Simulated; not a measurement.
# KH4: a trial structure relaxed, part 2 of 4

The task: take a trial cell of KH4 to zero force and stress.

DFT PBE, scalar-relativistic, plane waves, PAW.

### Step 3. A loose first relaxation

input.yaml reads:

```yaml
crystal:
  lattice:
    - [2.2141857, -2.35366864, 0.0]
    - [2.2141857, 2.35366864, 0.0]
    - [0.0, 0.0, 7.84656827]
  atoms:
    - { symbol: K, position: [0.0, 0.0, 0.5] }
    - { symbol: H, position: [0.5, 0.0, 0.68260497] }
    - { symbol: H, position: [0.0, 0.5, 0.31739503] }
    - { symbol: H, position: [0.5, 0.0, 0.31739503] }
    - { symbol: H, position: [0.0, 0.5, 0.68260497] }
basis:
  ecutwfc: 420
kpoints:
  mp_grid: { grid: [6, 6, 2] }
hamiltonian:
  xc: pbe
scf:
  occupations: { method: gaussian, width: 0.1 }
  lower_state_search: "off"
output:
  forces: true
  stress: true
  eigenvalues: true
relax:
  adjacent_minimum: "off"
  f_tol: 0.04
  max_steps: 70
  cell: { stress_tol: 0.4 }
```

On the command line:

```sh
$ dft run input.yaml --threads 1 --pin off --max-ram 2560MiB --backend cpu --events-out ev --progress --plain --runs-dir out
```

Standard output:

```text
Warning: RAYON_NUM_THREADS=1 ignored (pool sized by the plan → 1); use --threads N
Engine: dft, x86_64-unknown-linux-gnu
Pseudopotentials: kind: paw
Pseudopotential: K, paw, valence charge 9, recommended cutoff 420 eV (normal), K.paw
Pseudopotential: H, paw, valence charge 1, recommended cutoff 420 eV (normal), H.paw
Functional definition: PBE
  parameter kappa = 0.804
  parameter beta = 0.06672455060314922
  exchange = pbe_x(kappa = kappa, mu = beta*pi^2/3)
  correlation = pbe_c(beta = beta)
Crystal: 5 atoms, lattice volume = 81.784 Å³
Basis set: ecut = 420 eV, 1579 PW (Γ), exchange–correlation on 48×48×108 points (8 copies of the dense FFT grid, shifted against one another)
Bands: 12, of which v1, the nominal top of the filled ones, is band 7 counted from 1 (6 counted from 0)
Symmetry: 8 space group operations
Space group: Cmmm (ITA 65), of the structure as read, at distance tolerance 4.3e-5 Å
k-points: 26 of 72
Non-local potential: K, projectors of the file, l = 0: 3, l = 1: 2, l = 2: 2
Non-local potential: H, projectors of the file, l = 0: 2, l = 1: 1
PAW form: soft (Blöchl's): semilocal exchange-correlation on the pseudo side does not see the compensation charge
PAW one-centre angular grid: K, 110 points (default); XC on 64 Gauss nodes
PAW one-centre angular grid: H, 110 points (default); XC on 64 Gauss nodes
Initial density: superposition of atomic densities (neutral atoms: chi_scale 0, normalization atom), corrected by the library's trained network
Initial wavefunctions: pseudopotential atomic-orbital guess
Functional: x = pbe(κ = 0.804, μ = 0.2195149727645171), c = pbe(β = 0.06672455060314922)
SCF iter   1: F=—  HF=-1593.304774 eV  |F-HF|=—  |Δ(HF+E_count)|=         —  Δρ=4.83e-3  dr2=8.44e-2  ethr=1.77e-3  ⟨swp⟩=7.0  Hψ=2281  notcnv=0
preconditioner: auto → LDOS  [insulator: Δε(μ)=0.184 eV  Ē_g=13.272 eV  σ=0.100 eV  W_gap=0.52  n_scr=8 (ndim 8)  ℏωp=13.6 eV  f_vac=0.292  D(μ)=1.68/eV (n_scr^D=4)  ε∞_Penn≈2.1  β→1.0]
SCF iter   2: F=—  HF=-1593.290300 eV  |F-HF|=—  |Δ(HF+E_count)|=   1.45e-2  Δρ=2.22e-3  dr2=3.46e-3  ethr=6.49e-4  ⟨swp⟩=3.3  Hψ=764  notcnv=0  defer=24
SCF iter   3: F=—  HF=-1593.290882 eV  |F-HF|=—  |Δ(HF+E_count)|=   5.82e-4  Δρ=6.78e-4  dr2=4.55e-4  ethr=2.66e-5  ⟨swp⟩=2.1  Hψ=557  notcnv=0  defer=24
SCF iter   4: F=—  HF=-1593.290796 eV  |F-HF|=—  |Δ(HF+E_count)|=   8.57e-5  Δρ=1.61e-4  dr2=1.83e-5  ethr=3.50e-6  ⟨swp⟩=2.2  Hψ=457  notcnv=0  defer=24
SCF iter   5: F=—  HF=-1593.290784 eV  |F-HF|=—  |Δ(HF+E_count)|=   1.24e-5  Δρ=4.21e-5  dr2=1.21e-6  ethr=1.41e-7  ⟨swp⟩=2.7  Hψ=474  notcnv=0  defer=24
SCF iter   6: F=-1593.290784 eV  HF=-1593.290784 eV  |F-HF|=5.89e-9  |Δ(HF+E_count)|=   2.02e-7  Δρ=1.10e-5  dr2=7.57e-8  ethr=7.69e-10  ⟨swp⟩=8.9  Hψ=1876  notcnv=0
SCF 1 converged in 6 iterations: F = -1593.290784 eV  dr2 = 7.57e-8
relax step   1: F+E_penalty+E_count = -1593.29078402 eV  Δ(F+E_penalty+E_count) = +0.000e0 eV  max|allowed force component| = 1.322e0 eV/Å  Δτ_max = 0.0000 Å  P = +6.549 GPa  Ω = 81.784 Å³  (6 SCF iters, dr2 threshold 1.00e-7 eV, accepted)
Crystal: 5 atoms, lattice volume = 86.430 Å³
Basis set: ecut = 420 eV, 1711 PW (Γ), exchange–correlation on 48×48×108 points (8 copies of the dense FFT grid, shifted against one another)
Initial density: handed on by an earlier stage of this run
Initial wavefunctions: those handed on with the density
iter 1 solved again at ethr=2.77e-4 eV; its pass at ethr=3.10e-3 eV (dr2=3.60e-2 eV) is discarded
SCF iter   1: F=—  HF=-1594.413875 eV  |F-HF|=—  |Δ(HF+E_count)|=         —  Δρ=5.18e-3  dr2=3.59e-2  ethr=2.77e-4  ⟨swp⟩=1.0  Hψ=2477  notcnv=0
preconditioner: auto → LDOS  [insulator: Δε(μ)=0.144 eV  Ē_g=13.289 eV  σ=0.100 eV  W_gap=0.64  n_scr=8 (ndim 8)  ℏωp=13.2 eV  f_vac=0.263  D(μ)=0.67/eV (n_scr^D=2)  ε∞_Penn≈2.0  β→1.0]
SCF iter   2: F=—  HF=-1594.409651 eV  |F-HF|=—  |Δ(HF+E_count)|=   4.22e-3  Δρ=1.07e-3  dr2=6.28e-4  ethr=2.76e-4  ⟨swp⟩=2.0  Hψ=509  notcnv=0
SCF iter   3: F=—  HF=-1594.410700 eV  |F-HF|=—  |Δ(HF+E_count)|=   1.05e-3  Δρ=3.12e-4  dr2=6.77e-5  ethr=4.83e-6  ⟨swp⟩=2.2  Hψ=561  notcnv=0
SCF iter   4: F=—  HF=-1594.410661 eV  |F-HF|=—  |Δ(HF+E_count)|=   3.90e-5  Δρ=1.10e-4  dr2=8.28e-6  ethr=5.21e-7  ⟨swp⟩=2.0  Hψ=480  notcnv=0
SCF iter   5: F=-1594.410659 eV  HF=-1594.410659 eV  |F-HF|=1.12e-7  |Δ(HF+E_count)|=   1.88e-6  Δρ=1.74e-5  dr2=1.84e-7  ethr=3.85e-9  ⟨swp⟩=4.1  Hψ=1510  notcnv=0
SCF 2 converged in 5 iterations: F = -1594.410659 eV  dr2 = 1.84e-7
relax step   2: F+E_penalty+E_count = -1594.41065910 eV  Δ(F+E_penalty+E_count) = -1.120e0 eV  max|allowed force component| = 6.993e-1 eV/Å  Δτ_max = 0.1856 Å  P = +1.782 GPa  Ω = 86.430 Å³  energy of the carried Pulay correction = -2.242e-3 eV  (5 SCF iters, dr2 threshold 5.00e-7 eV, accepted)
Crystal: 5 atoms, lattice volume = 86.299 Å³
Basis set: ecut = 420 eV, 1691 PW (Γ), exchange–correlation on 48×48×108 points (8 copies of the dense FFT grid, shifted against one another)
iter 1 solved again at ethr=8.62e-5 eV; its pass at ethr=3.10e-3 eV (dr2=1.12e-2 eV) is discarded
SCF iter   1: F=—  HF=-1595.057952 eV  |F-HF|=—  |Δ(HF+E_count)|=         —  Δρ=2.92e-3  dr2=1.12e-2  ethr=8.62e-5  ⟨swp⟩=1.2  Hψ=2531  notcnv=0
preconditioner: auto → LDOS  [insulator: Δε(μ)=0.233 eV  Ē_g=13.407 eV  σ=0.100 eV  W_gap=0.58  n_scr=8 (ndim 8)  ℏωp=13.3 eV  f_vac=0.242  D(μ)=1.84/eV (n_scr^D=4)  ε∞_Penn≈2.0  β→1.0]
SCF iter   2: F=—  HF=-1595.059048 eV  |F-HF|=—  |Δ(HF+E_count)|=   1.10e-3  Δρ=9.06e-4  dr2=1.12e-3  ethr=8.62e-5  ⟨swp⟩=2.3  Hψ=398  notcnv=0
SCF iter   3: F=—  HF=-1595.059420 eV  |F-HF|=—  |Δ(HF+E_count)|=   3.71e-4  Δρ=2.65e-4  dr2=6.02e-5  ethr=8.62e-6  ⟨swp⟩=2.2  Hψ=394  notcnv=0
SCF iter   4: F=—  HF=-1595.059402 eV  |F-HF|=—  |Δ(HF+E_count)|=   1.78e-5  Δρ=9.46e-5  dr2=5.34e-6  ethr=4.63e-7  ⟨swp⟩=2.1  Hψ=477  notcnv=0
SCF iter   5: F=-1595.059403 eV  HF=-1595.059403 eV  |F-HF|=7.50e-8  |Δ(HF+E_count)|=   9.58e-7  Δρ=2.38e-5  dr2=4.33e-7  ethr=3.85e-9  ⟨swp⟩=6.8  Hψ=1603  notcnv=0
SCF 3 converged in 5 iterations: F = -1595.059403 eV  dr2 = 4.33e-7
relax step   3: F+E_penalty+E_count = -1595.05940272 eV  Δ(F+E_penalty+E_count) = -6.487e-1 eV  max|allowed force component| = 3.461e-1 eV/Å  Δτ_max = 0.1154 Å  P = -0.417 GPa  Ω = 86.299 Å³  energy of the carried Pulay correction = -2.180e-3 eV  (5 SCF iters, dr2 threshold 5.00e-7 eV, accepted)
[... from here on, the SCF cycles and remarks between the steps are left out ...]
relax step   4: F+E_penalty+E_count = -1595.54958779 eV  Δ(F+E_penalty+E_count) = -4.902e-1 eV  max|allowed force component| = 1.779e-1 eV/Å  Δτ_max = 0.0514 Å  P = -1.561 GPa  Ω = 84.811 Å³  energy of the carried Pulay correction = -1.475e-3 eV  (5 SCF iters, dr2 threshold 5.00e-7 eV, accepted)
relax step   5: F+E_penalty+E_count = -1595.99606284 eV  Δ(F+E_penalty+E_count) = -4.465e-1 eV  max|allowed force component| = 6.641e-2 eV/Å  Δτ_max = 0.0269 Å  P = -2.067 GPa  Ω = 82.148 Å³  energy of the carried Pulay correction = -1.799e-4 eV  (6 SCF iters, dr2 threshold 5.00e-7 eV, accepted)
relax step   6: F+E_penalty+E_count = -1596.51946808 eV  Δ(F+E_penalty+E_count) = -5.234e-1 eV  max|allowed force component| = 2.679e-2 eV/Å  Δτ_max = 0.0185 Å  P = -2.257 GPa  Ω = 79.118 Å³  energy of the carried Pulay correction = +1.345e-3 eV  (5 SCF iters, dr2 threshold 5.00e-7 eV, accepted)
relax step   7: F+E_penalty+E_count = -1597.05008130 eV  Δ(F+E_penalty+E_count) = -5.306e-1 eV  max|allowed force component| = 9.569e-2 eV/Å  Δτ_max = 0.0107 Å  P = -2.379 GPa  Ω = 75.922 Å³  energy of the carried Pulay correction = +3.018e-3 eV  (6 SCF iters, dr2 threshold 5.00e-7 eV, accepted)
relax step   8: F+E_penalty+E_count = -1597.54718040 eV  Δ(F+E_penalty+E_count) = -4.971e-1 eV  max|allowed force component| = 1.311e-1 eV/Å  Δτ_max = 0.0055 Å  P = -1.888 GPa  Ω = 72.107 Å³  energy of the carried Pulay correction = +5.105e-3 eV  (6 SCF iters, dr2 threshold 5.00e-7 eV, accepted)
relax step   9: F+E_penalty+E_count = -1597.95705801 eV  Δ(F+E_penalty+E_count) = -4.099e-1 eV  max|allowed force component| = 1.522e-1 eV/Å  Δτ_max = 0.0158 Å  P = -0.657 GPa  Ω = 68.098 Å³  energy of the carried Pulay correction = +7.415e-3 eV  (6 SCF iters, dr2 threshold 5.00e-7 eV, accepted)
relax step  10: F+E_penalty+E_count = -1598.21560243 eV  Δ(F+E_penalty+E_count) = -2.585e-1 eV  max|allowed force component| = 1.127e-1 eV/Å  Δτ_max = 0.0317 Å  P = +1.810 GPa  Ω = 64.116 Å³  energy of the carried Pulay correction = +9.834e-3 eV  (6 SCF iters, dr2 threshold 5.00e-7 eV, accepted)
relax step  11: F+E_penalty+E_count = -1598.35996099 eV  Δ(F+E_penalty+E_count) = -1.444e-1 eV  max|allowed force component| = 6.685e-2 eV/Å  Δτ_max = 0.0349 Å  P = +1.682 GPa  Ω = 65.881 Å³  energy of the carried Pulay correction = +8.745e-3 eV  (6 SCF iters, dr2 threshold 5.00e-7 eV, accepted)
relax step  12: F+E_penalty+E_count = -1598.46649576 eV  Δ(F+E_penalty+E_count) = -1.065e-1 eV  max|allowed force component| = 5.376e-2 eV/Å  Δτ_max = 0.0204 Å  P = +1.338 GPa  Ω = 67.670 Å³  energy of the carried Pulay correction = +7.668e-3 eV  (6 SCF iters, dr2 threshold 5.00e-7 eV, accepted)
relax step  13: F+E_penalty+E_count = -1598.55215396 eV  Δ(F+E_penalty+E_count) = -8.566e-2 eV  max|allowed force component| = 4.436e-2 eV/Å  Δτ_max = 0.0004 Å  P = +0.923 GPa  Ω = 68.629 Å³  energy of the carried Pulay correction = +7.102e-3 eV  (6 SCF iters, dr2 threshold 5.00e-7 eV, accepted)
relax step  14: F+E_penalty+E_count = -1598.61680570 eV  Δ(F+E_penalty+E_count) = -6.465e-2 eV  max|allowed force component| = 1.724e-2 eV/Å  Δτ_max = 0.0119 Å  P = +0.689 GPa  Ω = 69.016 Å³  energy of the carried Pulay correction = +6.875e-3 eV  (5 SCF iters, dr2 threshold 5.00e-7 eV, accepted)
relax step  15: F+E_penalty+E_count = -1598.65546024 eV  Δ(F+E_penalty+E_count) = -3.865e-2 eV  max|allowed force component| = 1.246e-2 eV/Å  Δτ_max = 0.0205 Å  P = +0.125 GPa  Ω = 68.535 Å³  energy of the carried Pulay correction = +7.157e-3 eV  (6 SCF iters, dr2 threshold 5.00e-7 eV, accepted)
relax step  16: F+E_penalty+E_count = -1598.66965729 eV  Δ(F+E_penalty+E_count) = -1.420e-2 eV  max|allowed force component| = 4.152e-3 eV/Å  Δτ_max = 0.0131 Å  P = -0.146 GPa  Ω = 67.051 Å³  energy of the carried Pulay correction = +8.038e-3 eV  (5 SCF iters, dr2 threshold 5.00e-7 eV, accepted)
relax step  17: F+E_penalty+E_count = -1598.67201028 eV  Δ(F+E_penalty+E_count) = -2.353e-3 eV  max|allowed force component| = 1.222e-2 eV/Å  Δτ_max = 0.0184 Å  P = -0.236 GPa  Ω = 66.286 Å³  energy of the carried Pulay correction = +8.499e-3 eV  (7 SCF iters, accepted)
relax step  18: F+E_penalty+E_count = -1598.68040254 eV  Δ(F+E_penalty+E_count) = -8.392e-3 eV  max|allowed force component| = 5.719e-3 eV/Å  Δτ_max = 0.1114 Å  P = -0.691 GPa  Ω = 63.366 Å³  energy of the carried Pulay correction = +1.030e-2 eV  (8 SCF iters, accepted)
relax step  19: F+E_penalty+E_count = -1598.69117171 eV  Δ(F+E_penalty+E_count) = -1.077e-2 eV  max|allowed force component| = 6.818e-2 eV/Å  Δτ_max = 0.0611 Å  P = +0.151 GPa  Ω = 59.445 Å³  energy of the carried Pulay correction = +1.285e-2 eV  (6 SCF iters, dr2 threshold 5.00e-7 eV, accepted)
relax step  20: F+E_penalty+E_count = -1598.71323971 eV  Δ(F+E_penalty+E_count) = -2.207e-2 eV  max|allowed force component| = 3.471e-2 eV/Å  Δτ_max = 0.1370 Å  P = +0.146 GPa  Ω = 56.903 Å³  energy of the carried Pulay correction = +1.457e-2 eV  (6 SCF iters, dr2 threshold 5.00e-7 eV, accepted)
relax step  21: F+E_penalty+E_count = -1598.73257047 eV  Δ(F+E_penalty+E_count) = -1.933e-2 eV  max|allowed force component| = 3.632e-2 eV/Å  Δτ_max = 0.1260 Å  P = +0.264 GPa  Ω = 53.632 Å³  energy of the carried Pulay correction = +1.689e-2 eV  (6 SCF iters, dr2 threshold 5.00e-7 eV, accepted)
relax step  22: F+E_penalty+E_count = -1598.70087142 eV  Δ(F+E_penalty+E_count) = +3.170e-2 eV  max|allowed force component| = 1.250e-1 eV/Å  Δτ_max = 0.1954 Å  P = +1.281 GPa  Ω = 50.358 Å³  energy of the carried Pulay correction = +1.932e-2 eV  (6 SCF iters, dr2 threshold 5.00e-7 eV, rejected (line search))
relax step  23: F+E_penalty+E_count = -1598.73474914 eV  Δ(F+E_penalty+E_count) = -2.179e-3 eV  max|allowed force component| = 5.905e-3 eV/Å  Δτ_max = 0.0317 Å  P = +0.015 GPa  Ω = 53.482 Å³  energy of the carried Pulay correction = +1.700e-2 eV  (7 SCF iters, accepted)
relax step  24: F+E_penalty+E_count = -1598.88325986 eV  Δ(F+E_penalty+E_count) = -1.485e-1 eV  max|allowed force component| = 3.537e-3 eV/Å  Δτ_max = 0.0000 Å  P = +1.877 GPa  Ω = 53.482 Å³  stress off target by 5.72e0 GPa  SCF on the basis re-selected at this cell (its energy is not comparable with the rows above)  (7 SCF iters)
relax step  25: F+E_penalty+E_count = -1598.91361729 eV  Δ(F+E_penalty+E_count) = -3.036e-2 eV  max|allowed force component| = 2.020e-3 eV/Å  Δτ_max = 0.0119 Å  P = +1.736 GPa  Ω = 53.835 Å³  energy of the carried Pulay correction = -2.535e-4 eV  (4 SCF iters, dr2 threshold 5.00e-7 eV, accepted)
relax step  26: F+E_penalty+E_count = -1598.95124214 eV  Δ(F+E_penalty+E_count) = -3.762e-2 eV  max|allowed force component| = 2.203e-2 eV/Å  Δτ_max = 0.0145 Å  P = +1.344 GPa  Ω = 54.683 Å³  energy of the carried Pulay correction = -8.775e-4 eV  (4 SCF iters, dr2 threshold 5.00e-7 eV, accepted)
relax step  27: F+E_penalty+E_count = -1598.99262012 eV  Δ(F+E_penalty+E_count) = -4.138e-2 eV  max|allowed force component| = 9.084e-3 eV/Å  Δτ_max = 0.0676 Å  P = +1.015 GPa  Ω = 56.078 Å³  energy of the carried Pulay correction = -1.899e-3 eV  (5 SCF iters, dr2 threshold 5.00e-7 eV, accepted)
relax step  28: F+E_penalty+E_count = -1599.01866683 eV  Δ(F+E_penalty+E_count) = -2.605e-2 eV  max|allowed force component| = 1.805e-2 eV/Å  Δτ_max = 0.0337 Å  P = +0.552 GPa  Ω = 57.086 Å³  energy of the carried Pulay correction = -2.605e-3 eV  (4 SCF iters, dr2 threshold 5.00e-7 eV, accepted)
relax step  29: F+E_penalty+E_count = -1599.03107242 eV  Δ(F+E_penalty+E_count) = -1.241e-2 eV  max|allowed force component| = 1.160e-2 eV/Å  Δτ_max = 0.0544 Å  P = +0.111 GPa  Ω = 58.220 Å³  energy of the carried Pulay correction = -3.388e-3 eV  (5 SCF iters, dr2 threshold 5.00e-7 eV, accepted)
relax step  30: F+E_penalty+E_count = -1599.03208502 eV  Δ(F+E_penalty+E_count) = -1.013e-3 eV  max|allowed force component| = 5.614e-3 eV/Å  Δτ_max = 0.0493 Å  P = +0.113 GPa  Ω = 58.746 Å³  energy of the carried Pulay correction = -3.737e-3 eV  (5 SCF iters, accepted)
relax step  31: F+E_penalty+E_count = -1599.04287362 eV  Δ(F+E_penalty+E_count) = -1.079e-2 eV  max|allowed force component| = 4.942e-3 eV/Å  Δτ_max = 0.0000 Å  P = +0.238 GPa  Ω = 58.746 Å³  stress off target by 4.43e-1 GPa  SCF on the basis re-selected at this cell (its energy is not comparable with the rows above)  (5 SCF iters)
relax step  32: F+E_penalty+E_count = -1599.04300004 eV  Δ(F+E_penalty+E_count) = -1.264e-4 eV  max|allowed force component| = 2.400e-3 eV/Å  Δτ_max = 0.0096 Å  P = -0.005 GPa  Ω = 59.518 Å³  energy of the carried Pulay correction = -5.633e-4 eV  (3 SCF iters, dr2 threshold 4.90e-7 eV, accepted)
iter 1 solved again at ethr=2.73e-6 eV; its pass at ethr=3.10e-3 eV (dr2=3.54e-4 eV) is discarded
SCF iter   1: F=—  HF=-1599.043221 eV  |F-HF|=—  |Δ(HF+E_count)|=         —  Δρ=1.14e-4  dr2=1.16e-6  ethr=2.73e-6  ⟨swp⟩=2.2  Hψ=2860  notcnv=0
eigensolver tolerance schedule: the retry pair's looser diagonalisation over-reported the residual by 304.33 of it (diagonalisation noise at 0.37 of the residual, at the tolerance the schedule requests for it); recorded, not acted on — ethr = c·dr2/N_el stays at c = 1.0e-1
preconditioner: auto → LDOS  [insulator: Δε(μ)=0.136 eV  Ē_g=9.240 eV  σ=0.100 eV  W_gap=0.66  n_scr=8 (ndim 8)  ℏωp=10.8 eV  f_vac=0.138  D(μ)=0.53/eV (n_scr^D=2)  ε∞_Penn≈2.4  β→1.0]
SCF iter   2: F=—  HF=-1599.043630 eV  |F-HF|=—  |Δ(HF+E_count)|=   4.08e-4  Δρ=1.83e-5  dr2=3.18e-7  ethr=8.93e-9  ⟨swp⟩=2.2  Hψ=469  notcnv=0
SCF iter   3: F=—  HF=-1599.043629 eV  |F-HF|=—  |Δ(HF+E_count)|=   1.06e-6  Δρ=7.71e-6  dr2=4.68e-8  ethr=2.45e-9  ⟨swp⟩=2.3  Hψ=475  notcnv=0
SCF iter   4: F=—  HF=-1599.043630 eV  |F-HF|=—  |Δ(HF+E_count)|=   9.69e-7  Δρ=2.89e-6  dr2=7.18e-9  ethr=3.60e-10  ⟨swp⟩=2.1  Hψ=365  notcnv=0
SCF iter   5: F=-1599.043630 eV  HF=-1599.043630 eV  |F-HF|=2.47e-10  |Δ(HF+E_count)|=   3.63e-8  Δρ=1.53e-7  dr2=2.74e-11  ethr=2.46e-11  ⟨swp⟩=5.0  Hψ=1391  notcnv=0
SCF 33 converged in 5 iterations: F = -1599.043630 eV  dr2 = 2.74e-11
relax step  33: F+E_penalty+E_count = -1599.04362964 eV  Δ(F+E_penalty+E_count) = -6.296e-4 eV  max|allowed force component| = 2.381e-3 eV/Å  Δτ_max = 0.0000 Å  P = -0.007 GPa  Ω = 59.518 Å³  stress off target by 7.02e-2 GPa  SCF on the basis re-selected at this cell (its energy is not comparable with the rows above)  (5 SCF iters)
basis re-selected at this cell: Δ(F+E_penalty+E_count) = -6.296e-4 eV, ΔP = -0.001 GPa vs the last step (what re-selecting the basis moved, of the pressure what is left beyond the Pulay correction that the steps carried, after the strain that the cell walked since its last selection, with what the two solves' SCF thresholds leave and, on support functions, any second-order correction that the steps lacked; it is no measure of the basis error at this ecutwfc). This SCF's stress stands 7.02e-2 GPa from its target on what of the cell is left free (relax.cell.stress_tol is 4.00e-1 GPa) and its largest allowed force component is 2.38e-3 eV/Å (relax.f_tol is 4.00e-2 eV/Å): within both
SCF converged after 5 iterations
Free energy (F): -1599.043630 eV
Harris-Foulkes:  -1599.043630 eV  (|F-HF|=2.47e-10)
Internal energy: -1599.041036 eV  (E = F + TS)
E sigma→0 (E₀):  -1599.042333 eV
Entropy (-TS):   -0.002593 eV (-0.519 meV/atom)
Fermi energy:    3.760819 eV
--- Per-component energies (eV) ---
  E_band       = -140.912889
  E_kinetic    = 305.551663
  E_local      = -794.158714  (includes V_loc(G=0)·N_el)
  E_nonlocal   = 17.841677
  E_hartree    = 285.514886
  E_xc         = -170.137306
  E_vxc        = -210.151449  (∫ρ·V_xc dr)
  E_paw        = -783.561821  (= ΣΔE_a)
  E_vpaw       = -31.021834  (= ΣTr[D̂ρ^β])
  E_aug_tail   = -0.003941  (compensation charges beyond the density's cutoff)
  E_ewald      = -460.087481
  E_smearing   = -0.002593  (= −TS)
  E_closure    = -0.000000  (closes the sum)
  Σ components = -1599.043630   (vs F -1599.043630, Δ=0.00e0)
--- Forces (eV/Å), atoms counted from 1 ---
  atom   1  K     -0.00000000     0.00000000     0.00000000
  atom   2  H     -0.00000000     0.00000000    -0.00238061
  atom   3  H      0.00000000     0.00000000     0.00238061
  atom   4  H      0.00000000    -0.00000000     0.00238061
  atom   5  H     -0.00000000    -0.00000000    -0.00238061
  max |Σ_I F_I| component: 6.16e-32 eV/Å
--- Stress (GPa, compression-positive) ---
       -0.070175      -0.000000      -0.000000
       -0.000000       0.045129      -0.000000
       -0.000000      -0.000000       0.005337
  P = ⅓ Tr σ = -0.0066 GPa (-0.066 kbar)
--- Band table (eV; the first three rows and the last of 26) ---
  k-point 0: bands = ["-29.2335", "-12.6831", "-12.4439", "-11.1237", "-5.2023", "-3.2470", "4.4230", "6.3209", "7.5360", "8.5490", "9.3937", "10.8083"]
  k-point 1: bands = ["-29.2333", "-12.6957", "-12.4434", "-11.1236", "-4.5517", "-4.1456", "6.3293", "6.6238", "7.0229", "7.3167", "9.7025", "10.7734"]
  k-point 2: bands = ["-29.0859", "-12.5466", "-12.3499", "-11.9877", "-4.5666", "-2.7500", "5.0278", "7.3251", "7.8911", "7.9542", "8.5853", "9.4779"]
  k-point 25: bands = ["-29.2202", "-12.7533", "-12.6170", "-11.1309", "-4.3863", "-3.6957", "5.2967", "5.3571", "7.0222", "8.9736", "9.7100", "9.8280"]
--- Relaxed structure (30 steps of the walk, 29 accepted, 3 SCFs on fresh bases) ---
  F+E_penalty+E_count = -1599.04362964 eV   max|allowed force component| = 2.381e-3 eV/Å   (the final SCF, on the basis selected at the relaxed cell)
  cell:  # Å, volume = 59.5179 Å³
    - [1.33770876435169, -4.020313899652191, 4.461652130989772e-33]
    - [1.33770876435169, 4.020313899652191, 1.2406084906002617e-33]
    - [1.2020709095738536e-32, -5.369094526612213e-33, 5.533454105088558]
  atoms:
    - { symbol: K, position: [8.78791831732245e-33, 8.61518721690808e-33, 0.5] }
    - { symbol: H, position: [0.5, -2.7755575615628914e-17, 0.7547619110595644] }
    - { symbol: H, position: [-2.7755575615628914e-17, 0.5, 0.2452380889404355] }
    - { symbol: H, position: [0.5, -2.7755575615628914e-17, 0.2452380889404355] }
    - { symbol: H, position: [-2.775557561562892e-17, 0.5, 0.7547619110595644] }
```

It took 41 s on 1 thread of Intel Xeon at 2.60GHz (Ice Lake), shared host; peak memory 0.39 GiB.

The steps of the relaxation:

```csv
step,energy from step 1 (eV/cell),largest force component (eV/Å),pressure (GPa),volume (Å³)
1,0.0000,1.3221,6.55,81.78
2,-1.1199,0.6993,1.78,86.43
3,-1.7686,0.3461,-0.42,86.30
4,-2.2588,0.1779,-1.56,84.81
5,-2.7053,0.0664,-2.07,82.15
6,-3.2287,0.0268,-2.26,79.12
7,-3.7593,0.0957,-2.38,75.92
8,-4.2564,0.1311,-1.89,72.11
9,-4.6663,0.1522,-0.66,68.10
10,-4.9248,0.1127,1.81,64.12
11,-5.0692,0.0668,1.68,65.88
12,-5.1757,0.0538,1.34,67.67
13,-5.2614,0.0444,0.92,68.63
14,-5.3260,0.0172,0.69,69.02
15,-5.3647,0.0125,0.12,68.54
16,-5.3789,0.0042,-0.15,67.05
17,-5.3812,0.0122,-0.24,66.29
18,-5.3896,0.0057,-0.69,63.37
19,-5.4004,0.0682,0.15,59.45
20,-5.4225,0.0347,0.15,56.90
21,-5.4418,0.0363,0.26,53.63
22,-5.4101,0.1250,1.28,50.36
23,-5.4440,0.0059,0.02,53.48
24,-5.5925,0.0035,1.88,53.48
25,-5.6228,0.0020,1.74,53.83
26,-5.6605,0.0220,1.34,54.68
27,-5.7018,0.0091,1.02,56.08
28,-5.7279,0.0180,0.55,57.09
29,-5.7403,0.0116,0.11,58.22
30,-5.7413,0.0056,0.11,58.75
31,-5.7521,0.0049,0.24,58.75
32,-5.7522,0.0024,-0.01,59.52
33,-5.7528,0.0024,-0.01,59.52
```

Step 1 is the start. Steps 24, 31, 33 each repeat the geometry before them on a plane-wave basis chosen anew, so the energy can jump there without any move. Step 22 was tried and not accepted.

Lengths and angles in the start's conventional setting:

|  | before | after | change |
| --- | --- | --- | --- |
| a (Å) | 4.428 | 2.675 | -39.6 % |
| b (Å) | 4.707 | 8.041 | +70.8 % |
| c (Å) | 7.847 | 5.533 | -29.5 % |
| volume (Å³/atom) | 16.36 | 11.90 | -27.2 % |
| shortest distance (Å) | 2.160 | 1.338 | -38.1 % |
| space group (0.01 Å) | Cmmm | Cmmm | same |

Forces and stress were held to the start's 8 operations: a distortion of lower symmetry was not tested.

[end of part 2 of 4]
